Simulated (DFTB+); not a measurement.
# C3H4O2 (SMILES OC1=CCO1) at DFTB2-D4

What is the electronic atomisation energy of C3H4O2 at DFTB2-D4? 

The results are computed with DFTB+ 25.1.

5 further runs of the same task are left out: 5 set aside as unsound or not needed.

## (1) Starting point

The species is C3H4O2 (9 atoms), meant as a singlet with charge 0. As SMILES, `OC1=CCO1`. The shape is that of a GFN2-xTB optimisation. This is one conformer, not always the lowest.

Bond lengths: O1–C2 1.329 Å, C2–C3 1.336 Å, C3–C4 1.506 Å, C2–O5 1.381 Å, C4–O5 1.450 Å, O1–H6 0.966 Å, C3–H7 1.064 Å, C4–H8 1.089 Å, C4–H9 1.089 Å. Some angles: O1–C2–C3 139.1°, O1–C2–O5 123.1°, C3–C2–O5 97.9°, C2–C3–C4 86.9°, C3–C4–O5 87.7°, C2–O5–C4 87.5°, C2–O1–H6 108.8°, C2–C3–H7 137.8°, C4–C3–H7 135.3°, C3–C4–H8 117.2°.

## (2) Energy and forces at DFTB2-D4

Contents of start.gen:

```
9 C
O C H
   1  1      0.153000      1.936560     -0.793370
   2  2      0.093860      0.706430     -0.294640
   3  2      0.916640     -0.304110     -0.001550
   4  2     -0.303300     -1.055750      0.462250
   5  1     -1.086890      0.110250      0.101930
   6  3     -0.739450      2.304240     -0.821010
   7  3      1.958530     -0.513810     -0.057930
   8  3     -0.607160     -1.921830     -0.124280
   9  3     -0.385240     -1.261990      1.528590
```

Contents of dftb_in.hsd:

```
Geometry = GenFormat {
  <<< "start.gen"
}
Hamiltonian = DFTB {
  SCC = Yes
  SlaterKosterFiles = Type2FileNames {
    Prefix = "slakos/"
    Separator = ""
    Suffix = ".spl"
    LowerCaseTypeName = Yes
  }
  MaxAngularMomentum {
    O = "p"
    C = "p"
    H = "s"
  }
  SCCTolerance = 1e-08
  MaxSCCIterations = 300
  Filling = Fermi {
    Temperature [K] = 300
  }
  SpinPolarisation = Colinear {
    UnpairedElectrons = 0
  }
  SpinConstants {
    ShellResolvedSpin = No
    O = -0.028
    C = -0.023
    H = -0.072
  }
  Dispersion = DftD4 {
    s6 = 1.0
    s8 = 1.2916225
    s9 = 0.0
    a1 = 0.5965326
    a2 = 4.8778602
  }
}
Analysis {
  PrintForces = Yes
}
Options {
  WriteResultsTag = Yes
}
ParserOptions {
  ParserVersion = 14
}
```

Launch:

```bash
$ dftb+ > run.log
```

The program printed:

```text
|  DFTB+ development version (commit: a23bfb2)

Reading input file 'dftb_in.hsd'
Parser version: 14

--------------------------------------------------------------------------------
Reading SK-files:
./slakos/oo.spl
./slakos/oc.spl
./slakos/oh.spl
./slakos/cc.spl
./slakos/ch.spl
./slakos/hh.spl
Done.

Processed input in HSD format written to 'dftb_pin.hsd'

[... 43 lines left out ...]
 iSCC Total electronic   Diff electronic      SCC error
[... 6 lines left out ...]
Total Energy:                      -13.2161893426 H         -359.6308 eV
Extrapolated to 0K:                -13.2161893426 H         -359.6308 eV
Total Mermin free energy:          -13.2161893426 H         -359.6308 eV
Force related energy:              -13.2161893426 H         -359.6308 eV

--------------------------------------------------------------------------------
--------------------------------------------------------------------------------
SCC                                    +       0.01 ( 84.3%)       0.02 ( 92.0%)
--------------------------------------------------------------------------------
Missing                                +       0.00 ( 15.7%)       0.00 (  8.0%)
Total                                  =       0.01 (100.0%)       0.03 (100.0%)
--------------------------------------------------------------------------------
```

detailed.out:

```text
Fermi distribution function

Calculation with static geometry

********************************************************************************
 iSCC Total electronic   Diff electronic      SCC error
   14   -0.13595504E+02   -0.67501560E-13    0.51383848E-08
********************************************************************************

 Total charge:     0.00000000

 Atomic gross charges (e)
 Atom           Charge
    1      -0.36144653
    2       0.44453345
    3      -0.41417566
    4       0.13122232
    5      -0.32418637
    6       0.31401149
    7       0.11962899
    8       0.04519413
    9       0.04521819

[... 124 lines left out ...]
Band energy:                        -6.3780159829 H         -173.5546 eV
[... 9 lines left out ...]
Repulsive energy:                    0.3817188894 H           10.3871 eV
[... 1 line left out ...]
Total energy:                      -13.2161893426 H         -359.6308 eV
[... 2 lines left out ...]
Force related energy:              -13.2161893426 H         -359.6308 eV
[... 1 line left out ...]
Non-constrained calculation

SCC converged

Total Forces
    1      0.009227362465      0.010412562852     -0.005406272407
    2      0.003374436285      0.045896321424     -0.018754826270
    3      0.017393170082     -0.028604087435      0.009082096857
[... 5 lines of this table left out ...]
    9     -0.001749246750     -0.004438264609      0.012873031907

Maximal derivative component:        0.484243E-01 au

Dipole moment:   -0.23325067    0.15857680   -0.03249321 au
Dipole moment:   -0.59286411    0.40306206   -0.08258950 Debye
```

Wall time 0.08 s (1 thread of Intel Xeon Platinum 8375C at 2.90GHz (Ice Lake), shared host).

## (3) The C atom: a single-point energy at DFTB2-D4

Contents of mol.gen:

```
1 C
C
   1  1      0.000000      0.000000      0.000000
```

Contents of dftb_in.hsd:

```
Geometry = GenFormat {
  <<< "mol.gen"
}

Hamiltonian = DFTB {
  SCC = Yes
  SlaterKosterFiles = Type2FileNames {
    Prefix = "slakos/"
    Separator = ""
    Suffix = ".spl"
    LowerCaseTypeName = Yes
  }
  MaxAngularMomentum {
    C = "p"
  }
  SCCTolerance = 1e-08
  MaxSCCIterations = 300
  Filling = Fermi {
    Temperature [Kelvin] = 300
  }
  SpinPolarisation = Colinear {
    UnpairedElectrons = 2
  }
  SpinConstants {
    ShellResolvedSpin = No
    C = -0.023
  }
  Dispersion = DftD4 {
    s6 = 1.0
    s8 = 1.2916225
    s9 = 0.0
    a1 = 0.5965326
    a2 = 4.8778602
  }
}

Options {
  WriteResultsTag = Yes
}

ParserOptions {
  ParserVersion = 14
}
```

Launch:

```bash
$ dftb+ > output.log
```

The program printed:

```text
|  DFTB+ development version (commit: a23bfb2)

Reading input file 'dftb_in.hsd'
Parser version: 14

--------------------------------------------------------------------------------
Reading SK-files:
./slakos/cc.spl
Done.

Processed input in HSD format written to 'dftb_pin.hsd'

Starting initialization...
--------------------------------------------------------------------------------
OpenMP threads:              1
Chosen random seed:          1714116878
Current stacksize:           unlimited
Mode:                        Static calculation
Self consistent charges:     Yes
SCC-tolerance:                 0.100000E-07
Max. scc iterations:                    300
Shell resolved Hubbard:      No
Spin polarisation:           Yes
Nr. of up electrons:             3.000000
Nr. of down electrons:           1.000000
Periodic boundaries:         No
Electronic solver:           Relatively robust
Mixer:                       Broyden mixer
Mixing parameter:                  0.200000
Nr. of chrg. vec. in memory:            300
Max. SCC-cycles:                        300
Electronic temperature:              0.950045E-03 H      0.258520E-01 eV
Initial charges:             Set automatically (system chrg:   0.000E+00)
Included shells:             C:  s, p
Using DFT-D4 dispersion corrections
Spin coupling constants:     C   1(s)-1(s):  -0.230000E-01
                             C   1(s)-2(p):  -0.230000E-01
                             C   2(p)-1(s):  -0.230000E-01
                             C   2(p)-2(p):  -0.230000E-01
Extra options:
                             Mulliken analysis

--------------------------------------------------------------------------------

***  Geometry step: 0

 iSCC Total electronic   Diff electronic      SCC error
    1   -0.14444937E+01    0.00000000E+00    0.50000000E+00
    2   -0.14444937E+01   -0.14444937E+01    0.00000000E+00

Total Energy:                       -1.4444936600 H          -39.3067 eV
Extrapolated to 0K:                 -1.4454007353 H          -39.3314 eV
Total Mermin free energy:           -1.4463078106 H          -39.3560 eV
Force related energy:               -1.4463078106 H          -39.3560 eV

--------------------------------------------------------------------------------
--------------------------------------------------------------------------------
--------------------------------------------------------------------------------
Missing                                +       0.00 (100.0%)       0.00 (100.0%)
Total                                  =       0.00 (100.0%)       0.00 (100.0%)
--------------------------------------------------------------------------------
```

detailed.out:

```text
Fermi distribution function

Calculation with static geometry

********************************************************************************
 iSCC Total electronic   Diff electronic      SCC error
    2   -0.14444937E+01   -0.14444937E+01    0.00000000E+00
********************************************************************************

 Total charge:     0.00000000

 Atomic gross charges (e)
 Atom           Charge
    1       0.00000000

Nr. of electrons (up):      3.00000000
Atom populations (up)
 Atom       Population
    1       3.00000000

l-shell populations (up)
 Atom Sh.   l       Population
    1   1   0       1.00000000
    1   2   1       2.00000000

[... 26 lines left out ...]
Band energy:                        -1.0316019400 H          -28.0713 eV
[... 7 lines left out ...]
Band energy:                        -0.4588917200 H          -12.4871 eV
[... 5 lines left out ...]
Energy H0:                          -1.3984936600 H          -38.0549 eV
Energy SCC:                          0.0000000000 H            0.0000 eV
Energy SPIN:                        -0.0460000000 H           -1.2517 eV
Total Electronic energy:            -1.4444936600 H          -39.3067 eV
Repulsive energy:                    0.0000000000 H            0.0000 eV
Dispersion energy:                   0.0000000000 H            0.0000 eV
Total energy:                       -1.4444936600 H          -39.3067 eV
Extrapolated to 0:                  -1.4454007353 H          -39.3314 eV
Total Mermin free energy:           -1.4463078106 H          -39.3560 eV
Force related energy:               -1.4463078106 H          -39.3560 eV

Non-constrained calculation

SCC converged

Dipole moment:    0.00000000    0.00000000    0.00000000 au
Dipole moment:    0.00000000    0.00000000    0.00000000 Debye
```

It wrote band.out:

```text
 KPT            1  SPIN            1  KWEIGHT    1.0000000000000000     
     1    -14.9905  1.00000
     2     -6.5404  0.66667
     3     -6.5404  0.66667
     4     -6.5404  0.66667

 KPT            1  SPIN            2  KWEIGHT    1.0000000000000000     
     1    -12.4871  1.00000
     2     -4.0369  0.00000
     3     -4.0369  0.00000
     4     -4.0369  0.00000
```

It took 0.06 s on 1 thread of Intel Xeon Platinum 8375C at 2.90GHz (Ice Lake), shared host.

[end of part 1 of 2]
